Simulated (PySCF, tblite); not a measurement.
**C₆H₉FGeS: geometry, infrared bands and NMR shifts**

Aim: predict the infrared bands and NMR shifts of C₆H₉FGeS (`CC#C[C@@]1(F)CC[S][GeH2]1`).

Programs: tblite 0.8.0 and PySCF 2.14.0, with density-fitted response routines of our own. Each step states its level of theory. These are calculated values for one molecule in the gas phase, unless marked as measured. Atoms are numbered from 0 throughout.

## (1) The starting structure

18 atoms, charge 0, multiplicity 1; geometry from: force field or distance geometry start.

Bonds of the start (Å): C0–C1 1.47, C1–C2 1.21, C2–C3 1.49, C3–F4 1.36, C3–C5 1.49, C5–C6 1.50, C6–S7 1.84, S7–Ge8 2.23, Ge8–C3 1.98, C0–H9 1.10, C0–H10 1.10, C0–H11 1.12, C5–H12 1.09, C5–H13 1.13, C6–H14 1.10, C6–H15 1.11, Ge8–H16 1.54, Ge8–H17 1.53.

## (2) Relaxing the molecule with GFN2-xTB

What the job is given:

```
{"job": {"kind": "relax", "xc": "GFN2-xTB", "basis": "xTB"}, "charge": 0, "multiplicity": 1}
C      3.580800    -0.688200    -0.526600
C      2.188800    -0.222200    -0.389500
C      1.052200     0.151900    -0.236700
C     -0.355700     0.613600    -0.057100
F     -0.406300     1.923800     0.319300
C     -1.179000     0.264500    -1.250400
C     -2.616300     0.626900    -1.016600
S     -3.200000    -0.405800     0.393300
Ge    -1.196600    -0.465800     1.378200
H      3.732700    -1.072500    -1.541300
H      4.224700     0.180500    -0.300200
H      3.802700    -1.495700     0.220100
H     -1.021700    -0.746200    -1.619300
H     -0.838300     0.964400    -2.072800
H     -2.774500     1.699800    -0.828300
H     -3.229400     0.280300    -1.879400
H     -0.611700    -1.885900     1.423800
H     -1.161100     0.282800     2.707000
```

On the command line:

```console
$ OMP_NUM_THREADS=1 python probes_run.py task.json out
```

This one command runs all jobs of the session in turn.

Log:

```text
step      E/eV     max force
  0    -742.57446    3.240
  1    -742.80487    1.290
  2    -742.82926    3.452
  3    -742.89760    0.709
  4    -742.91727    0.385
  5    -742.93214    0.287
  6    -742.93816    0.214
  7    -742.94478    0.196
  8    -742.94945    0.176
  9    -742.95390    0.158
 10    -742.95734    0.125
 11    -742.95988    0.137
 12    -742.96185    0.120
 13    -742.96389    0.099
 14    -742.96598    0.105
 15    -742.96772    0.093
 16    -742.96897    0.086
 17    -742.96997    0.080
 18    -742.97093    0.081
 19    -742.97183    0.078
 20    -742.97269    0.078
 21    -742.97363    0.080
 22    -742.97487    0.099
 23    -742.97656    0.100
 24    -742.97864    0.120
 25    -742.98081    0.112
 26    -742.98275    0.097
 27    -742.98438    0.094
 28    -742.98573    0.066
 29    -742.98680    0.078
 30    -742.98765    0.069
 31    -742.98845    0.093
 32    -742.98932    0.101
 33    -742.99020    0.079
 34    -742.99092    0.060
 35    -742.99139    0.044
 36    -742.99171    0.052
 37    -742.99197    0.046
 38    -742.99222    0.047
 39    -742.99243    0.034
 40    -742.99259    0.030
 41    -742.99272    0.033
 42    -742.99285    0.042
 43    -742.99299    0.045
 44    -742.99311    0.033
 45    -742.99319    0.021
 46    -742.99325    0.020
 47    -742.99331    0.021
 48    -742.99339    0.025
 49    -742.99348    0.027
 50    -742.99358    0.027
 51    -742.99366    0.021
 52    -742.99372    0.020
 53    -742.99377    0.017
 54    -742.99381    0.015
 55    -742.99386    0.016
 56    -742.99391    0.020
 57    -742.99397    0.021
 58    -742.99403    0.019
 59    -742.99409    0.016
 60    -742.99414    0.017
 61    -742.99418    0.015
 62    -742.99422    0.016
 63    -742.99426    0.021
 64    -742.99432    0.026
 65    -742.99439    0.031
 66    -742.99446    0.023
 67    -742.99451    0.016
 68    -742.99454    0.016
 69    -742.99458    0.019
 70    -742.99464    0.025
 71    -742.99470    0.019
 72    -742.99475    0.014
 73    -742.99478    0.012
 74    -742.99481    0.016
 75    -742.99485    0.017
 76    -742.99488    0.014
 77    -742.99491    0.014
 78    -742.99493    0.015
 79    -742.99495    0.013
 80    -742.99497    0.011
 81    -742.99499    0.008
```

Hardware: 1 thread of Arm Neoverse V1, shared host.

The steps of the relaxation: (not every step is listed)

```csv
step,energy from step 0 (eV),largest force (eV/Å)
0,0.0000,3.2405
1,-0.2304,1.2902
2,-0.2548,3.4521
3,-0.3231,0.7092
4,-0.3428,0.3848
5,-0.3577,0.2869
6,-0.3637,0.2144
7,-0.3703,0.1962
8,-0.3750,0.1757
14,-0.3915,0.1053
20,-0.3982,0.0780
26,-0.4083,0.0974
32,-0.4149,0.1006
38,-0.4178,0.0469
44,-0.4186,0.0327
50,-0.4191,0.0269
56,-0.4194,0.0201
62,-0.4198,0.0155
68,-0.4201,0.0156
74,-0.4203,0.0155
76,-0.4204,0.0144
77,-0.4204,0.0140
78,-0.4205,0.0149
79,-0.4205,0.0131
80,-0.4205,0.0106
81,-0.4205,0.0079
```

Distances of close pairs at the start and the end, largest changes first:

```
  bond  before (Å)  after (Å)  change (Å)
 C2–C3       1.493      1.438      -0.054
C3–Ge8       1.983      2.032      +0.049
 C3–F4       1.364      1.410      +0.046
C5–H13       1.132      1.093      -0.039
 C3–C5       1.491      1.525      +0.033
C0–H11       1.122      1.090      -0.032
 C0–C1       1.474      1.444      -0.030
C6–H15       1.114      1.088      -0.026
```

The final coordinates are the input of the step that follows.

## (3) Infrared spectrum with GFN2-xTB

What the job is given:

```
{"job": {"kind": "ir", "xc": "GFN2-xTB", "basis": "xTB"}, "charge": 0, "multiplicity": 1}
C      3.595536    -0.669962    -0.571043
C      2.223059    -0.257523    -0.394928
C      1.074706     0.061992    -0.252271
C     -0.287523     0.482324    -0.063210
F     -0.314761     1.832144     0.344738
C     -1.128483     0.348537    -1.327850
C     -2.597396     0.568711    -1.010022
S     -3.184627    -0.622339     0.265931
Ge    -1.310913    -0.455889     1.421185
H      3.750706    -1.030146    -1.587596
H      4.257392     0.176191    -0.390319
H      3.838849    -1.466864     0.131069
H     -0.976128    -0.654581    -1.734715
H     -0.801458     1.083204    -2.068521
H     -2.765205     1.577172    -0.633431
H     -3.225136     0.401979    -1.882834
H     -0.770245    -1.806888     1.837951
H     -1.387131     0.438257     2.639450
```

Log:

```text
mode    cm-1     km/mol
  1      -3.7      0.04
  2      46.8      1.35
  3      67.4      0.15
  4     104.9      4.44
  5     193.9      3.74
  6     200.9      1.86
  7     235.6      5.52
  8     246.9     10.16
  9     281.2      1.45
 10     312.6      2.79
 11     342.5      0.38
 12     397.3     21.95
 13     416.0     45.96
 14     458.9      3.30
 15     479.0     17.33
 16     520.1      2.51
 17     541.9      2.69
 18     587.8    320.65
 19     665.9      2.71
 20     769.2     58.39
 21     806.6    216.88
 22     879.2     50.56
 23     905.9      6.11
 24     982.8     13.02
 25    1002.3     24.47
 26    1022.3      2.01
 27    1027.4      5.95
 28    1078.8      3.07
 29    1124.6      8.55
 30    1172.2      4.44
 31    1239.2     10.21
 32    1251.6     16.52
 33    1309.6      0.61
 34    1387.2      4.65
 35    1445.6      6.87
 36    1448.8      6.85
 37    1449.8      5.73
 38    1454.8      1.93
 39    1866.2    195.47
 40    1937.2    483.46
 41    2391.1     29.45
 42    2965.1     25.73
 43    2970.4     12.04
 44    2991.6     13.93
 45    3005.7     18.22
 46    3008.6     18.75
 47    3015.2     21.36
 48    3017.3     10.71
```

Which atoms move in the most intense modes:

| cm⁻¹ | km/mol | atoms |
| --- | --- | --- |
| 416 | 46.0 | H16 39 %, H17 37 % |
| 588 | 320.6 | H17 55 %, H16 35 % |
| 769 | 58.4 | C3 24 %, F4 13 % |
| 807 | 216.9 | H16 43 %, H17 40 % |
| 879 | 50.6 | C3 37 %, F4 21 % |
| 1866 | 195.5 | H17 50 %, H16 49 % |
| 1937 | 483.5 | H16 49 %, H17 49 % |
| 2391 | 29.4 | C1 50 %, C2 48 % |

## (4) Shielding tensors: PBE0/pcSseg-1

Same as in step 3 but for these lines:

```diff
@@ -1,2 +1,2 @@
-{"job": {"kind": "ir", "xc": "GFN2-xTB", "basis": "xTB"}, "charge": 0, "multiplicity": 1}
+{"job": {"kind": "nmr", "xc": "PBE0", "basis": "pcSseg-1"}, "charge": 0, "multiplicity": 1}
 C      3.595536    -0.669962    -0.571043
```

With the program's defaults for keys left out, this is: GIAO PBE0/pcSseg-1 NMR shielding, non-relativistic, gas phase.

Log:

```text
coarse grid: 72360 points
cycle   1  E = -2807.8832679879  dE =  5.229e-01  |g| = 1.025e+00  |ddm| = 4.504e+00
cycle   2  E = -2807.8151971819  dE =  6.807e-02  |g| = 1.189e+00  |ddm| = 1.805e+00
cycle   3  E = -2807.9885347891  dE = -1.733e-01  |g| = 1.906e-01  |ddm| = 1.237e+00
cycle   4  E = -2807.9935441174  dE = -5.009e-03  |g| = 9.851e-02  |ddm| = 2.748e-01
cycle   5  E = -2807.9953851155  dE = -1.841e-03  |g| = 3.253e-02  |ddm| = 9.971e-02
cycle   6  E = -2807.9956277769  dE = -2.427e-04  |g| = 6.119e-03  |ddm| = 3.263e-02
cycle   7  E = -2807.9956346524  dE = -6.875e-06  |g| = 1.716e-03  |ddm| = 8.477e-03
final grid: 151984 points
cycle   8  E = -2807.9955879823  dE =  2.394e-07  |g| = 2.185e-03  |ddm| = 6.309e-03
cycle   9  E = -2807.9955869031  dE =  1.079e-06  |g| = 3.245e-03  |ddm| = 6.050e-03
cycle  10  E = -2807.9955889155  dE = -2.012e-06  |g| = 6.053e-04  |ddm| = 3.389e-03
cycle  11  E = -2807.9955890054  dE = -8.987e-08  |g| = 1.071e-04  |ddm| = 5.616e-04
cycle  12  E = -2807.9955890077  dE = -2.326e-09  |g| = 1.138e-05  |ddm| = 1.153e-04
cycle  13  E = -2807.9955890077  dE = -1.819e-11  |g| = 4.086e-06  |ddm| = 1.842e-05
converged SCF energy = -2807.9955890077

GIAO shielding tensors (ppm)
atom      isotropic    diamagn.    paramagn.     s11        s22        s33       span
  0 C      181.749     254.713     -72.964    174.335    174.715    196.198     21.863
  1 C       88.389     269.607    -181.218     13.459     27.560    224.148    210.690
  2 C      104.138     253.816    -149.678     10.746     14.738    286.930    276.184
  3 C       89.946     243.873    -153.927     56.924     78.992    133.922     76.999
  4 F      357.193     479.982    -122.789    314.943    352.467    404.169     89.226
  5 C      136.971     247.737    -110.766    125.363    138.692    146.858     21.495
  6 C      148.524     250.189    -101.665    107.780    163.188    174.605     66.825
  7 S      663.557    1056.232    -392.675    501.886    584.950    903.834    401.947
  8 Ge    1358.333    2755.648   -1397.315   1263.305   1323.631   1488.062    224.757
  9 H       29.621      28.878       0.744     24.221     28.002     36.642     12.421
 10 H       29.550      27.880       1.671     24.398     27.740     36.513     12.115
 11 H       29.593      29.727      -0.134     24.138     28.174     36.467     12.328
 12 H       30.150      30.445      -0.295     25.348     29.181     35.921     10.572
 13 H       29.123      30.507      -1.384     24.334     28.040     34.994     10.660
 14 H       28.478      30.122      -1.644     23.093     26.496     35.846     12.753
 15 H       28.863      28.262       0.600     21.762     27.068     37.757     15.995
 16 H       26.424      28.472      -2.048     20.133     21.036     38.103     17.970
 17 H       26.481      28.890      -2.409     19.966     21.030     38.447     18.481
```

Wall time 51 s (1 thread of Arm Neoverse V1, shared host); peak memory 1.1 GiB.

Shifts follow as δ = σ(reference) − σ, with reference shieldings (ppm) from runs at the same level and on the same kind of geometry: ¹H TMS 31.72, ¹³C TMS 186.9, ¹⁹F CFCl3 170.9, ³³S CS2 504, ⁷³Ge GeMe4 1331. The references are single molecules in the gas phase, so shifts against H2O, NH3, PH3, H3PO4 or CFCl3 are not on the usual liquid scales and can be off by tens of ppm. Atoms listed in one row are averaged.

| atoms | environment | σ (ppm) | δ (ppm) |
| --- | --- | --- | --- |
| C1 | alkyne carbon | 88.4 | 98.5 |
| C3 | propargylic fully substituted sp3 carbon bonded to F and Ge | 89.9 | 97.0 |
| C2 | alkyne carbon | 104.1 | 82.8 |
| C5 | sp3 CH2 in a ring | 137.0 | 50.0 |
| C6 | sp3 CH2 bonded to S | 148.5 | 38.4 |
| C0 | propargylic methyl carbon | 181.7 | 5.2 |
| H16 | hydrogen on a germanium bonded to C, S, in a 5-membered ring | 26.42 | 5.29 |
| H17 | hydrogen on a germanium bonded to C, S, in a 5-membered ring | 26.48 | 5.24 |
| H14 | hydrogen on an sp3 CH2 bonded to S | 28.48 | 3.24 |
| H15 | hydrogen on an sp3 CH2 bonded to S | 28.86 | 2.85 |
| H13 | hydrogen on an sp3 CH2 in a ring | 29.12 | 2.59 |
| H9, H10, H11 | hydrogen on a propargylic methyl carbon | 29.59 | 2.13 |
| H12 | hydrogen on an sp3 CH2 in a ring | 30.15 | 1.57 |
| F4 | fluorine on an sp3 carbon | 357.2 | -186.2 |
| S7 | sulfur bonded to C, Ge, in a 5-membered ring | 664 | -160 |
| Ge8 | germanium bonded to C, S, 2 H, in a 5-membered ring | 1358 | -27 |

Charges from the same density, by scheme (e):

```csv
atoms,Mulliken,IAO,Hirshfeld,ESP fit
C0,-0.19,-0.44,-0.09,-0.58
C1,-0.34,-0.02,-0.03,0.33
C2,0.29,-0.10,-0.09,-0.61
C3,-0.32,0.09,0.04,0.54
F4,-0.32,-0.33,-0.12,-0.24
C5,-0.12,-0.26,-0.08,-0.40
C6,-0.30,-0.33,-0.07,-0.36
S7,-0.20,-0.18,-0.11,-0.26
Ge8,0.43,0.57,0.31,0.35
```

Mayer bond orders: C0–C1 1.25, C1–C2 2.44, C2–C3 0.88, C3–F4 0.81, C3–C5 0.99, C5–C6 1.02, C6–S7 0.98, S7–Ge8 1.03, Ge8–C3 0.82.

Ring of atoms C3, C5, C6, S7, Ge8: NICS(0) -6.7, NICS(1) -4.2, NICS(1)zz -1.8 ppm (means of both faces).

## (5) Results

| quantity | value |
| --- | --- |
| strongest single infrared mode (GFN2-xTB) | 1937 cm⁻¹, 483 km/mol |
| zero-point energy (GFN2-xTB) | 78.7 kcal/mol |
| ¹³C shifts against TMS (PBE0/pcSseg-1) | 98.5, 97.0, 82.8, 50.0, 38.4, 5.2 ppm |
| ¹H shifts against TMS (PBE0/pcSseg-1, means over atoms taken as alike) | 5.29, 5.24, 3.24, 2.85, 2.59, 2.13, 1.57 ppm |
| ¹⁹F shifts against CFCl3 (PBE0/pcSseg-1) | -186.2 ppm |
| ³³S shifts against CS2 (PBE0/pcSseg-1) | -160 ppm |
| ⁷³Ge shifts against GeMe4 (PBE0/pcSseg-1) | -27 ppm |

Over 81 steps the energy fell by 0.421 eV; of the close pairs, C2–C3 changed most, 1.493 to 1.438 Å. The lowest mode is slightly imaginary (4i cm⁻¹), a soft motion within the noise of the Hessian, so the minimum is not strictly shown. The strongest single mode, at 1937 cm⁻¹, moves mainly H16 and H17. Unscaled tight-binding wavenumbers are off by several per cent, some by more. Its intensities can rank the bands wrongly. At PBE0/pcSseg-1: Shielding is most anisotropic at S7 (span 402 ppm, paramagnetic term -393 ppm). Spin-orbit coupling is left out, which matters for shieldings and couplings at and beside the heavy atoms.
